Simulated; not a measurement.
# FH₄NOZn: a reaction over two bond lengths

How does the energy of the system H₃NOZn + FH change over two coordinates at once? A grid of runs gives the map.

Program: an electronic-structure code. Level of theory: RKS BHLYP-D4/def2-SVP. These are calculated values, not measurements.

## 1. Reference run: FH₄NOZn, relaxed

The input, input.yaml:

```yaml
crystal:
  periodic: [false, false, false]
  atoms:
    - { symbol: Zn, position_ang: [-0.628572, -0.527211, 0.07943] }
    - { symbol: "N", position_ang: [1.390366, 0.463647, -0.021958] }
    - { symbol: O, position_ang: [-1.719321, -1.931107, 0.328299] }
    - { symbol: H, position_ang: [0.420198, 1.34965, -0.27256] }
    - { symbol: F, position_ang: [-0.765479, 1.544325, -0.385076] }
    - { symbol: H, position_ang: [2.018187, 0.192287, -0.786129] }
    - { symbol: H, position_ang: [1.929303, 0.552396, 0.845841] }
    - { symbol: H, position_ang: [-2.644883, -1.643987, 0.212254] }
basis:
  gaussian: { orbitals: def2-SVP }
hamiltonian:
  xc: { name: BHLYP }
  dispersion: d4
output:
  forces: true
relax:
  f_tol: 0.02
  max_steps: 120
  constraints:
    - { distance: [0, 4] }
    - { distance: [1, 3] }
    - { distance: [0, 1] }
    - { distance: [3, 4] }
  escape_saddle: false
```

Started as:

```sh
$ dft run input.yaml --threads 1 --pin off --max-ram 2560MiB --backend cpu --events-out ev --progress --plain --runs-dir out
```

The log of the run:

```text
Warning: RAYON_NUM_THREADS=1 ignored (pool sized by the plan → 1); use --threads N
The last accepted step is kept in <dir> (removed where the run ends without a failure and the disk answers)
Engine: dft, aarch64-unknown-linux-gnu
Functional definition: BHLYP
  parameter a = 0.5
  exchange = (1 - a)*b88_x + a*exact_x
  correlation = lyp_c
980 factors; integrals over basis functions are off by at most 3.3e-4 eV
mean field evaluation 1: about -54715.0068 eV, gradient 6.8e1 eV
mean field evaluation 2: about -54709.7841 eV, gradient 8.6e1 eV
mean field evaluation 4: about -54723.3491 eV, gradient 2.8e0 eV
mean field evaluation 8: about -54723.5100 eV, gradient 4.9e-1 eV
mean field evaluation 16: about -54723.5103 eV, gradient 6.2e-5 eV
mean field -54723.51030359 eV, -2011.0519107295 hartree, gradient 6.2e-5 eV, S^2 0.000000; 0 other end points of the search recorded, 0 dependent functions left out
the calculation of the forces begins
reference -54723.51047080 eV, -2011.0519168742 hartree; 29, 29 occupied and 64, 64 virtual orbitals, 980 factors
relax step   1: F+E_penalty+E_count = -54723.63090306 eV  Δ(F+E_penalty+E_count) = +0.000e0 eV  max|allowed force component| = 9.405e-1 eV/Å  Δτ_max = 0.0000 Å  (28 SCF iters, accepted)
  distance Zn 0 - F 4 held at 2.127386 Å   reaction = +1.0348e0 eV/Å
  distance N 1 - H 3 held at 1.337546 Å   reaction = +1.3387e0 eV/Å
  distance Zn 0 - N 1 held at 2.251264 Å   reaction = +1.6483e0 eV/Å
  distance H 3 - F 4 held at 1.206809 Å   reaction = +2.7003e-1 eV/Å
these checks for a lower state are left out or cut short: starts, cluster_reference, orbital_swaps, neighbouring_geometries, increment
980 factors; integrals over basis functions are off by at most 3.2e-4 eV
mean field -54723.53947405 eV, -2011.0529827240 hartree, gradient 2.0e-5 eV, S^2 0.000000; 0 other end points of the search recorded, 0 dependent functions left out
the calculation of the forces begins
reference -54723.53964030 eV, -2011.0529888336 hartree; 29, 29 occupied and 64, 64 virtual orbitals, 980 factors
relax step   2: F+E_penalty+E_count = -54723.66021704 eV  Δ(F+E_penalty+E_count) = -2.931e-2 eV  max|allowed force component| = 3.627e-1 eV/Å  Δτ_max = 0.0319 Å  (33 SCF iters, accepted)
  distance Zn 0 - F 4 held at 2.127386 Å   reaction = +1.0343e0 eV/Å
  distance N 1 - H 3 held at 1.337546 Å   reaction = +1.6404e0 eV/Å
  distance Zn 0 - N 1 held at 2.251264 Å   reaction = +1.7862e0 eV/Å
  distance H 3 - F 4 held at 1.206809 Å   reaction = +3.4324e-1 eV/Å
these checks for a lower state are left out or cut short: starts, cluster_reference, orbital_swaps, neighbouring_geometries, increment
980 factors; integrals over basis functions are off by at most 3.2e-4 eV
mean field -54723.54431887 eV, -2011.0531607677 hartree, gradient 2.0e-5 eV, S^2 0.000000; 0 other end points of the search recorded, 0 dependent functions left out
the calculation of the forces begins
reference -54723.54448459 eV, -2011.0531668579 hartree; 29, 29 occupied and 64, 64 virtual orbitals, 980 factors
relax step   3: F+E_penalty+E_count = -54723.66520278 eV  Δ(F+E_penalty+E_count) = -4.986e-3 eV  max|allowed force component| = 1.382e-1 eV/Å  Δτ_max = 0.0152 Å  (34 SCF iters, accepted)
  distance Zn 0 - F 4 held at 2.127386 Å   reaction = +1.0514e0 eV/Å
  distance N 1 - H 3 held at 1.337546 Å   reaction = +1.7393e0 eV/Å
  distance Zn 0 - N 1 held at 2.251264 Å   reaction = +1.9219e0 eV/Å
  distance H 3 - F 4 held at 1.206809 Å   reaction = +3.8486e-1 eV/Å
these checks for a lower state are left out or cut short: starts, cluster_reference, orbital_swaps, neighbouring_geometries, increment
980 factors; integrals over basis functions are off by at most 3.3e-4 eV
mean field evaluation 32: about -54723.3846 eV, gradient 2.1e0 eV
mean field -54723.54687523 eV, -2011.0532547125 hartree, gradient 2.0e-5 eV, S^2 0.000000; 0 other end points of the search recorded, 0 dependent functions left out
the calculation of the forces begins
reference -54723.54704092 eV, -2011.0532608013 hartree; 29, 29 occupied and 64, 64 virtual orbitals, 980 factors
relax step   4: F+E_penalty+E_count = -54723.66780228 eV  Δ(F+E_penalty+E_count) = -2.599e-3 eV  max|allowed force component| = 2.391e-2 eV/Å  Δτ_max = 0.0377 Å  (32 SCF iters, accepted)
  distance Zn 0 - F 4 held at 2.127386 Å   reaction = +1.0855e0 eV/Å
  distance N 1 - H 3 held at 1.337546 Å   reaction = +1.7473e0 eV/Å
  distance Zn 0 - N 1 held at 2.251264 Å   reaction = +1.9324e0 eV/Å
  distance H 3 - F 4 held at 1.206809 Å   reaction = +3.8124e-1 eV/Å
these checks for a lower state are left out or cut short: starts, cluster_reference, orbital_swaps, neighbouring_geometries, increment
980 factors; integrals over basis functions are off by at most 3.2e-4 eV
mean field -54723.54702800 eV, -2011.0532603268 hartree, gradient 1.1e-5 eV, S^2 0.000000; 0 other end points of the search recorded, 0 dependent functions left out
the calculation of the forces begins
reference -54723.54719378 eV, -2011.0532664189 hartree; 29, 29 occupied and 64, 64 virtual orbitals, 980 factors
relax step   5: F+E_penalty+E_count = -54723.66794329 eV  Δ(F+E_penalty+E_count) = -1.410e-4 eV  max|allowed force component| = 1.258e-2 eV/Å  Δτ_max = 0.0109 Å  (25 SCF iters, accepted)
  distance Zn 0 - F 4 held at 2.127386 Å   reaction = +1.0861e0 eV/Å
  distance N 1 - H 3 held at 1.337546 Å   reaction = +1.7368e0 eV/Å
  distance Zn 0 - N 1 held at 2.251264 Å   reaction = +1.9233e0 eV/Å
  distance H 3 - F 4 held at 1.206809 Å   reaction = +3.6749e-1 eV/Å
980 factors; integrals over basis functions are off by at most 3.2e-4 eV
mean field -54723.54702800 eV, -2011.0532603268 hartree, gradient 1.1e-5 eV, S^2 0.000000; 1 other end points of the search recorded, 0 dependent functions left out
the calculation of the forces begins
reference -54723.54719378 eV, -2011.0532664189 hartree; 29, 29 occupied and 64, 64 virtual orbitals, 980 factors
Total energy: -54723.66810907 eV, -2011.0577099738 hartree
Atom 0 at    -0.642603    -0.516712     0.077077 Å, force     1.684755     1.880798    -0.318013 eV/Å
Atom 1 at     1.391831     0.442527    -0.018458 Å, force    -2.971179     0.354009    -0.247772 eV/Å
Atom 2 at    -1.732608    -1.899736     0.319795 Å, force     0.012584     0.005553    -0.000349 eV/Å
Atom 3 at     0.442020     1.349396    -0.272381 Å, force     0.867596    -1.123742     0.297371 eV/Å
Atom 4 at    -0.741333     1.557439    -0.385441 Å, force     0.407679    -1.120120     0.269712 eV/Å
Atom 5 at     2.017984     0.210506    -0.775756 Å, force     0.001897     0.000789    -0.000696 eV/Å
Atom 6 at     1.926724     0.564338     0.829156 Å, force     0.001573     0.000771     0.000680 eV/Å
Atom 7 at    -2.662217    -1.707757     0.226110 Å, force    -0.004906     0.001942    -0.000934 eV/Å
Dipole moment:     0.348466    -0.006921     0.021739 e Å
```

Run time: 21 s. Hardware: 1 thread of Arm Neoverse V2, shared host; peak memory 0.2 GiB.

Step by step:

| step | energy from step 1 (eV) | largest force component (eV/Å) |
| --- | --- | --- |
| 1 | 0.0000 | 0.9405 |
| 2 | -0.0293 | 0.3627 |
| 3 | -0.0343 | 0.1382 |
| 4 | -0.0369 | 0.0239 |
| 5 | -0.0370 | 0.0126 |

Close pairs (by a distance rule), those that changed most:

| bond | before (Å) | after (Å) | change (Å) |
| --- | --- | --- | --- |
| O3–H8 | 0.976 | 0.954 | -0.022 |
| Zn1–O3 | 1.795 | 1.778 | -0.018 |
| N2–H6 | 1.026 | 1.010 | -0.016 |
| N2–H7 | 1.025 | 1.010 | -0.016 |
| Zn1–N2 | 2.251 | 2.251 | +0.000 |
| Zn1–F5 | 2.127 | 2.127 | +0.000 |

## 2. Setting up the map

First coordinate, distance Zn1–F5 (bond that forms): 8 values from 1.638 to 3.438 Å. Second coordinate, distance Zn1–N2 (bond that breaks): 8 values from 1.737 to 3.237 Å.

Relaxed at each point: all other coordinates. Energies count from a guessed transition structure relaxed with its forming and breaking bonds held. Points are written as (first, second).

Below, 3 of the grid's runs; all are launched alike.

## 3. Point (1.796 Å, 2.050 Å)

The input, input.yaml:

```yaml
crystal:
  periodic: [false, false, false]
  atoms:
    - { symbol: Zn, position_ang: [-0.85084, -0.044794, -0.038427] }
    - { symbol: "N", position_ang: [1.161521, 0.345207, -0.010147] }
    - { symbol: O, position_ang: [-1.415202, -1.708885, 0.296273] }
    - { symbol: H, position_ang: [1.12072, 1.370649, -0.238647] }
    - { symbol: F, position_ang: [-1.19869, 1.671673, -0.436369] }
    - { symbol: H, position_ang: [1.806004, -0.022137, -0.69801] }
    - { symbol: H, position_ang: [1.719013, 0.315682, 0.833532] }
    - { symbol: H, position_ang: [-2.342727, -1.927394, 0.291897] }
basis:
  gaussian: { orbitals: def2-SVP }
hamiltonian:
  xc: { name: BHLYP }
  dispersion: d4
output:
  forces: true
relax:
  f_tol: 0.02
  max_steps: 50
  escape_saddle: false
  constraints: [{ distance: [0, 4] }, { distance: [0, 1] }]
scf:
  lower_state_search: "off"
```

Started as:

```sh
$ dft run input.yaml --threads 1 --pin off --max-ram 2560MiB --backend cpu --events-out ev --progress --plain --runs-dir out
```

The log of the run:

```text
Warning: RAYON_NUM_THREADS=1 ignored (pool sized by the plan → 1); use --threads N
[... 6 set-up lines as earlier in the session ...]
these checks for a lower state are left out or cut short: stability, starts, cluster_reference, orbital_swaps, neighbouring_geometries, increment
977 factors; integrals over basis functions are off by at most 3.1e-4 eV
mean field evaluation 1: about -54716.1978 eV, gradient 7.0e1 eV
mean field evaluation 2: about -54712.8602 eV, gradient 8.3e1 eV
mean field evaluation 4: about -54724.4923 eV, gradient 2.4e0 eV
mean field evaluation 8: about -54724.6998 eV, gradient 3.8e-1 eV
mean field evaluation 16: about -54724.7000 eV, gradient 4.5e-5 eV
mean field -54724.69999488 eV, -2011.0956310780 hartree, gradient 3.1e-6 eV, S^2 0.000000; 0 other end points of the search recorded, 0 dependent functions left out
the calculation of the forces begins
reference -54724.70016090 eV, -2011.0956371791 hartree; 29, 29 occupied and 64, 64 virtual orbitals, 977 factors
relax step   1: F+E_penalty+E_count = -54724.82822770 eV  Δ(F+E_penalty+E_count) = +0.000e0 eV  max|allowed force component| = 1.735e0 eV/Å  Δτ_max = 0.0000 Å  (16 SCF iters, accepted)
  distance Zn 0 - F 4 held at 1.796000 Å   reaction = -7.5619e-2 eV/Å
  distance Zn 0 - N 1 held at 2.049999 Å   reaction = -1.1102e0 eV/Å
these checks for a lower state are left out or cut short: stability, starts, cluster_reference, orbital_swaps, neighbouring_geometries, increment
977 factors; integrals over basis functions are off by at most 3.2e-4 eV
mean field -54724.76256734 eV, -2011.0979305736 hartree, gradient 1.2e-6 eV, S^2 0.000000; 0 other end points of the search recorded, 0 dependent functions left out
the calculation of the forces begins
reference -54724.76273277 eV, -2011.0979366528 hartree; 29, 29 occupied and 64, 64 virtual orbitals, 977 factors
relax step   2: F+E_penalty+E_count = -54724.89113390 eV  Δ(F+E_penalty+E_count) = -6.291e-2 eV  max|allowed force component| = 5.384e-1 eV/Å  Δτ_max = 0.0367 Å  (26 SCF iters, accepted)
  distance Zn 0 - F 4 held at 1.796000 Å   reaction = -7.1488e-2 eV/Å
  distance Zn 0 - N 1 held at 2.049999 Å   reaction = -9.5067e-1 eV/Å
these checks for a lower state are left out or cut short: stability, starts, cluster_reference, orbital_swaps, neighbouring_geometries, increment
977 factors; integrals over basis functions are off by at most 3.2e-4 eV
mean field evaluation 32: about -54724.7827 eV, gradient 7.1e-1 eV
mean field -54724.78413876 eV, -2011.0987233085 hartree, gradient 1.2e-6 eV, S^2 0.000000; 0 other end points of the search recorded, 0 dependent functions left out
the calculation of the forces begins
reference -54724.78430347 eV, -2011.0987293616 hartree; 29, 29 occupied and 64, 64 virtual orbitals, 977 factors
relax step   3: F+E_penalty+E_count = -54724.91319263 eV  Δ(F+E_penalty+E_count) = -2.206e-2 eV  max|allowed force component| = 1.975e-1 eV/Å  Δτ_max = 0.0534 Å  (26 SCF iters, accepted)
  distance Zn 0 - F 4 held at 1.796000 Å   reaction = -5.6527e-2 eV/Å
  distance Zn 0 - N 1 held at 2.049999 Å   reaction = -6.1759e-1 eV/Å
these checks for a lower state are left out or cut short: stability, starts, cluster_reference, orbital_swaps, neighbouring_geometries, increment
977 factors; integrals over basis functions are off by at most 3.2e-4 eV
mean field -54724.78511676 eV, -2011.0987592492 hartree, gradient 1.2e-6 eV, S^2 0.000000; 0 other end points of the search recorded, 0 dependent functions left out
the calculation of the forces begins
reference -54724.78528136 eV, -2011.0987652982 hartree; 29, 29 occupied and 64, 64 virtual orbitals, 977 factors
relax step   4: F+E_penalty+E_count = -54724.91421221 eV  Δ(F+E_penalty+E_count) = -1.020e-3 eV  max|allowed force component| = 6.629e-2 eV/Å  Δτ_max = 0.0122 Å  (27 SCF iters, accepted)
  distance Zn 0 - F 4 held at 1.796000 Å   reaction = -5.8656e-2 eV/Å
  distance Zn 0 - N 1 held at 2.049999 Å   reaction = -5.8463e-1 eV/Å
these checks for a lower state are left out or cut short: stability, starts, cluster_reference, orbital_swaps, neighbouring_geometries, increment
977 factors; integrals over basis functions are off by at most 3.2e-4 eV
mean field -54724.78547874 eV, -2011.0987725517 hartree, gradient 2.3e-6 eV, S^2 0.000000; 0 other end points of the search recorded, 0 dependent functions left out
the calculation of the forces begins
reference -54724.78564340 eV, -2011.0987786030 hartree; 29, 29 occupied and 64, 64 virtual orbitals, 977 factors
relax step   5: F+E_penalty+E_count = -54724.91455273 eV  Δ(F+E_penalty+E_count) = -3.405e-4 eV  max|allowed force component| = 3.502e-2 eV/Å  Δτ_max = 0.0058 Å  (14 SCF iters, accepted)
  distance Zn 0 - F 4 held at 1.796000 Å   reaction = -7.0376e-2 eV/Å
  distance Zn 0 - N 1 held at 2.049999 Å   reaction = -5.8246e-1 eV/Å
these checks for a lower state are left out or cut short: stability, starts, cluster_reference, orbital_swaps, neighbouring_geometries, increment
977 factors; integrals over basis functions are off by at most 3.2e-4 eV
mean field -54724.78556508 eV, -2011.0987757249 hartree, gradient 2.5e-6 eV, S^2 0.000000; 0 other end points of the search recorded, 0 dependent functions left out
the calculation of the forces begins
reference -54724.78572978 eV, -2011.0987817775 hartree; 29, 29 occupied and 64, 64 virtual orbitals, 977 factors
relax step   6: F+E_penalty+E_count = -54724.91461294 eV  Δ(F+E_penalty+E_count) = -6.021e-5 eV  max|allowed force component| = 9.800e-3 eV/Å  Δτ_max = 0.0034 Å  (14 SCF iters, accepted)
  distance Zn 0 - F 4 held at 1.796000 Å   reaction = -7.1767e-2 eV/Å
  distance Zn 0 - N 1 held at 2.049999 Å   reaction = -5.9092e-1 eV/Å
Total energy: -54724.91477764 eV, -2011.1035241989 hartree
Atom 0 at    -0.843635    -0.021773    -0.043069 Å, force    -0.567390    -0.184989     0.008587 eV/Å
Atom 1 at     1.167598     0.374099    -0.016174 Å, force     0.575201     0.123910     0.005333 eV/Å
Atom 2 at    -1.337362    -1.714303     0.301966 Å, force    -0.001884     0.000837    -0.000293 eV/Å
Atom 3 at     1.111848     1.363900    -0.237550 Å, force     0.000764    -0.002652     0.000630 eV/Å
Atom 4 at    -1.207097     1.691389    -0.441300 Å, force    -0.016302     0.066114    -0.015506 eV/Å
Atom 5 at     1.736966    -0.081767    -0.718614 Å, force     0.004689    -0.003420    -0.003045 eV/Å
Atom 6 at     1.646800     0.268379     0.869605 Å, force     0.004241    -0.001725     0.004681 eV/Å
Atom 7 at    -2.275319    -1.879921     0.285238 Å, force     0.000682     0.001924    -0.000387 eV/Å
Dipole moment:     0.891888     0.010110     0.048390 e Å
Checks for a lower state left out: stability, starts, cluster_reference, orbital_swaps, neighbouring_geometries, increment
```

Run time: 17 s. Hardware: 1 thread of Arm Neoverse V2, shared host; peak memory 0.17 GiB.

On the map this point reads −120 kJ/mol.

[end of part 1 of 2]
